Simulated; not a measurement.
# GaB12: what a guessed cell relaxes into

Aim: relax a trial structure of GaB12 and see where it ends.

Computed with an electronic-structure code (DFT PBE, scalar-relativistic, plane waves, PAW, unless a step's input says otherwise).

**1. Starting point**

It takes space group Fm-3m (No. 225, cubic). Conventional cell: a = 7.431 Å, b = 7.431 Å, c = 7.431 Å, α = 90.00°, β = 90.00°, γ = 90.00°. Around Ga (site symmetry m-3m) lie 24 B at 2.76 Å. B (site symmetry mm2) has 5 B at 1.69 to 1.78 Å in its first shell of neighbours.

Coordinates:

```cif
data_structure
_symmetry_space_group_name_H-M 'P 1'
_symmetry_Int_Tables_number 1
_cell_length_a 5.2546
_cell_length_b 5.2546
_cell_length_c 5.2546
_cell_angle_alpha 60.000
_cell_angle_beta 60.000
_cell_angle_gamma 60.000
_cell_volume 102.59
loop_
_atom_site_label
_atom_site_type_symbol
_atom_site_fract_x
_atom_site_fract_y
_atom_site_fract_z
_atom_site_occupancy
Ga1 Ga 0.00000 0.00000 0.00000 1
B1 B 0.50000 0.16072 0.50000 1
B2 B 0.50000 0.83928 0.50000 1
B3 B 0.83928 0.50000 0.50000 1
B4 B 0.50000 0.83928 0.16072 1
B5 B 0.16072 0.50000 0.83928 1
B6 B 0.83928 0.50000 0.16072 1
B7 B 0.50000 0.50000 0.83928 1
B8 B 0.16072 0.83928 0.50000 1
B9 B 0.50000 0.16072 0.83928 1
B10 B 0.50000 0.50000 0.16072 1
B11 B 0.83928 0.16072 0.50000 1
B12 B 0.16072 0.50000 0.50000 1
```

A structure generator made this guess: species swapped into a database cell of ZrB12 (Fm-3m, No. 225), with Ga on the Zr sites. The dimensions are guesses.

**2. A first look at the guess**

The input, input.yaml:

```yaml
crystal:
  lattice:
    - [0.0, 3.71557471, 3.71557471]
    - [3.71557471, 0.0, 3.71557471]
    - [3.71557471, 3.71557471, 0.0]
  atoms:
    - { symbol: Ga, position: [0.0, 0.0, 0.0] }
    - { symbol: B, position: [0.5, 0.16072418, 0.5] }
    - { symbol: B, position: [0.5, 0.83927582, 0.5] }
    - { symbol: B, position: [0.83927582, 0.5, 0.5] }
    - { symbol: B, position: [0.5, 0.83927582, 0.16072418] }
    - { symbol: B, position: [0.16072418, 0.5, 0.83927582] }
    - { symbol: B, position: [0.83927582, 0.5, 0.16072418] }
    - { symbol: B, position: [0.5, 0.5, 0.83927582] }
    - { symbol: B, position: [0.16072418, 0.83927582, 0.5] }
    - { symbol: B, position: [0.5, 0.16072418, 0.83927582] }
    - { symbol: B, position: [0.5, 0.5, 0.16072418] }
    - { symbol: B, position: [0.83927582, 0.16072418, 0.5] }
    - { symbol: B, position: [0.16072418, 0.5, 0.5] }
basis:
  ecutwfc: 420
kpoints:
  mp_grid: { grid: [4, 4, 4] }
hamiltonian:
  xc: pbe
scf:
  occupations: { method: gaussian, width: 0.1 }
  lower_state_search: "off"
output:
  forces: true
  stress: true
  eigenvalues: true
```

Command:

```bash
$ dft run input.yaml --threads 1 --pin off --max-ram 2560MiB --backend cpu --events-out ev --progress --plain --runs-dir out
```

What it wrote:

```text
Warning: RAYON_NUM_THREADS=1 ignored (pool sized by the plan → 1); use --threads N
Engine: dft, aarch64-unknown-linux-gnu
Pseudopotentials: kind: paw
Pseudopotential: Ga, paw, valence charge 13, recommended cutoff 420 eV (normal), Ga.paw
Pseudopotential: B, paw, valence charge 3, recommended cutoff 420 eV (normal), B.paw
Functional definition: PBE
  parameter kappa = 0.804
  parameter beta = 0.06672455060314922
  exchange = pbe_x(kappa = kappa, mu = beta*pi^2/3)
  correlation = pbe_c(beta = beta)
Crystal: 13 atoms, lattice volume = 102.591 Å³
Basis set: ecut = 420 eV, 1989 PW (Γ), exchange–correlation on 72×72×72 points (8 copies of the dense FFT grid, shifted against one another)
Bands: 38, of which v1, the nominal top of the filled ones, is band 25 counted from 1 (24 counted from 0)
Symmetry: 48 space group operations
Space group: Fm-3m (ITA 225), of the structure as read, at distance tolerance 4.7e-5 Å
k-points: 8 of 64
Non-local potential: Ga, projectors of the file, l = 0: 2, l = 1: 2, l = 2: 3, l = 3: 1
Non-local potential: B, projectors of the file, l = 0: 2, l = 1: 2, l = 2: 1
PAW form: soft (Blöchl's): semilocal exchange-correlation on the pseudo side does not see the compensation charge
PAW one-centre angular grid: Ga, 590 points (default); XC on 64 Gauss nodes
PAW one-centre angular grid: B, 110 points (default); XC on 64 Gauss nodes
Initial density: superposition of atomic densities (neutral atoms: chi_scale 0, normalization atom), corrected by the library's trained network
Initial wavefunctions: pseudopotential atomic-orbital guess
Functional: x = pbe(κ = 0.804, μ = 0.2195149727645171), c = pbe(β = 0.06672455060314922)
SCF iter   1: F=—  HF=-5651.020789 eV  |F-HF|=—  |Δ(HF+E_count)|=         —  Δρ=7.59e-3  dr2=1.00e-1  ethr=1.77e-3  ⟨swp⟩=5.8  Hψ=1317  notcnv=0  defer=9
preconditioner: auto → Resta (q_TF=auto, 2.412 Å⁻¹)  ε∞=5.0  [insulator: Δε(μ)=0.133 eV  Ē_g=12.864 eV  σ=0.100 eV  W_gap=0.59  n_scr=26 (ndim 8)  ℏωp=25.7 eV  f_vac=0.000  D(μ)=4.60/eV (n_scr^D=50)  ε∞_Penn≈5.0]
SCF iter   2: F=—  HF=-5650.995474 eV  |F-HF|=—  |Δ(HF+E_count)|=   2.53e-2  Δρ=3.60e-3  dr2=1.69e-2  ethr=2.05e-4  ⟨swp⟩=1.6  Hψ=397  notcnv=0  defer=14
preconditioner: auto → Kerker (q_TF=auto, 2.412 Å⁻¹)  [metal: Δε(μ)=0.069 eV  Ē_g=12.914 eV  σ=0.100 eV  W_gap=0.37  n_scr=26 (ndim 8)  ℏωp=25.7 eV  f_vac=0.000  D(μ)=4.99/eV (n_scr^D=58)]
SCF iter   3: F=—  HF=-5650.991085 eV  |F-HF|=—  |Δ(HF+E_count)|=   4.39e-3  Δρ=1.13e-3  dr2=1.41e-3  ethr=3.46e-5  ⟨swp⟩=2.2  Hψ=436  notcnv=0  defer=14
SCF iter   4: F=—  HF=-5650.990460 eV  |F-HF|=—  |Δ(HF+E_count)|=   6.25e-4  Δρ=4.61e-4  dr2=1.38e-4  ethr=2.88e-6  ⟨swp⟩=2.0  Hψ=449  notcnv=0  defer=14
SCF iter   5: F=—  HF=-5650.990451 eV  |F-HF|=—  |Δ(HF+E_count)|=   8.62e-6  Δρ=6.44e-5  dr2=5.95e-6  ethr=2.82e-7  ⟨swp⟩=2.5  Hψ=455  notcnv=0  defer=14
SCF iter   6: F=—  HF=-5650.990479 eV  |F-HF|=—  |Δ(HF+E_count)|=   2.76e-5  Δρ=2.29e-5  dr2=7.37e-7  ethr=1.22e-8  ⟨swp⟩=2.0  Hψ=459  notcnv=0  defer=16
SCF iter   7: F=-5650.990479 eV  HF=-5650.990479 eV  |F-HF|=1.49e-8  |Δ(HF+E_count)|=   2.75e-7  Δρ=6.65e-6  dr2=4.93e-8  ethr=2.04e-10  ⟨swp⟩=9.9  Hψ=1372  notcnv=0
SCF 1 converged in 7 iterations: F = -5650.990479 eV  dr2 = 4.93e-8
SCF converged after 7 iterations
Free energy (F): -5650.990479 eV
Harris-Foulkes:  -5650.990479 eV  (|F-HF|=1.49e-8)
Internal energy: -5650.964559 eV  (E = F + TS)
E sigma→0 (E₀):  -5650.977519 eV
Entropy (-TS):   -0.025920 eV (-1.994 meV/atom)
Fermi energy:    9.630258 eV
--- Per-component energies (eV) ---
  E_band       = 84.389159
  E_kinetic    = 702.467273
  E_local      = -2218.876152  (includes V_loc(G=0)·N_el)
  E_nonlocal   = 567.578317
  E_hartree    = 996.960542
  E_xc         = -455.710196
  E_vxc        = -516.793404  (∫ρ·V_xc dr)
  E_paw        = -2932.465687  (= ΣΔE_a)
  E_vpaw       = -443.911864  (= ΣTr[D̂ρ^β])
  E_aug_tail   = -0.000113  (compensation charges beyond the density's cutoff)
  E_ewald      = -2310.918543
  E_smearing   = -0.025920  (= −TS)
  E_closure    = -0.000000  (closes the sum)
  Σ components = -5650.990479   (vs F -5650.990479, Δ=0.00e0)
--- Forces (eV/Å), atoms counted from 1 ---
  atom   1  Ga     0.00000000    -0.00000000     0.00000000
  atom   2  B      0.20471088     0.00000000     0.20471088
  atom   3  B     -0.20471088    -0.00000000    -0.20471088
  atom   4  B      0.00000000    -0.20471088    -0.20471088
  atom   5  B     -0.00000000     0.20471088    -0.20471088
  atom   6  B     -0.20471088    -0.00000000     0.20471088
  atom   7  B      0.20471088     0.00000000    -0.20471088
  atom   8  B     -0.20471088    -0.20471088    -0.00000000
  atom   9  B     -0.20471088     0.20471088     0.00000000
  atom  10  B      0.00000000    -0.20471088     0.20471088
  atom  11  B      0.20471088     0.20471088    -0.00000000
  atom  12  B      0.20471088    -0.20471088    -0.00000000
  atom  13  B     -0.00000000     0.20471088     0.20471088
  max |Σ_I F_I| component: 3.99e-17 eV/Å
--- Stress (GPa, compression-positive) ---
        3.554075      -0.000000       0.000000
        0.000000       3.554075       0.000000
       -0.000000      -0.000000       3.554075
  P = ⅓ Tr σ = 3.5541 GPa (35.541 kbar)
--- Band table (eV; the first three rows and the last of 8) ---
  k-point 0: bands = ["-5.5596", "-5.4360", "-5.4360", "-5.4248", "-5.4248", "-5.4248", "-0.2861", "-0.2861", "-0.2861", "1.2060", "1.5086", "1.5086", "1.5086", "2.6257", "3.2931", "3.2931", "4.3955", "4.3955", "4.3955", "7.0472", "8.5346", "8.5346", "8.5346", "9.0066", "9.0066", "12.8820", "12.8820", "12.8820", "14.2833", "14.2833", "14.2833", "15.1066", "15.1066", "15.1066", "18.2501", "18.2501", "19.0530", "19.0530"]
  k-point 1: bands = ["-5.4390", "-5.4390", "-5.4275", "-5.4212", "-5.4212", "-5.2261", "-1.8608", "-0.4386", "-0.4386", "0.8506", "1.6901", "1.6901", "2.8015", "2.8530", "2.8530", "3.3289", "4.5491", "6.1434", "6.1434", "7.0869", "7.0869", "7.3027", "8.6805", "8.7595", "8.7595", "12.7952", "12.8729", "12.8729", "13.7929", "13.7929", "14.3842", "15.2032", "15.6843", "15.6843", "16.1955", "18.0671", "18.0729", "18.0729"]
  k-point 2: bands = ["-5.4425", "-5.4425", "-5.4291", "-5.4171", "-5.4171", "-4.6548", "-3.0782", "-0.5281", "-0.5281", "0.5723", "1.3566", "1.3566", "2.9658", "4.0644", "4.0644", "4.8097", "5.0987", "5.0987", "5.1578", "5.9370", "8.1642", "8.1642", "8.4963", "8.4963", "10.5054", "11.0988", "11.0988", "12.7153", "13.7516", "13.9525", "13.9525", "14.2112", "15.2924", "16.3285", "16.3285", "17.5578", "17.5578", "17.6466"]
  k-point 7: bands = ["-5.4817", "-5.4373", "-5.4234", "-5.4234", "-5.4132", "-4.2238", "-2.2684", "-2.2684", "-1.8832", "1.4641", "1.8433", "1.8433", "2.2798", "4.0212", "5.2971", "5.2971", "5.4736", "5.5914", "6.5042", "7.1049", "7.1049", "7.3809", "7.3809", "7.6473", "9.8103", "10.0906", "11.4802", "11.4802", "12.8499", "14.8112", "15.0535", "15.0535", "15.1820", "15.9737", "15.9737", "16.5802", "16.5802", "18.5512"]
```

Wall time 4.5 s (1 thread of Arm Neoverse N1, shared host); peak memory 0.34 GiB.

Read-out: pressure 3.6 GPa, largest force 0.29 eV/Å, gap on this mesh none (metal). The coarse relaxation is skipped.

(Continued in part 2 of 2.)
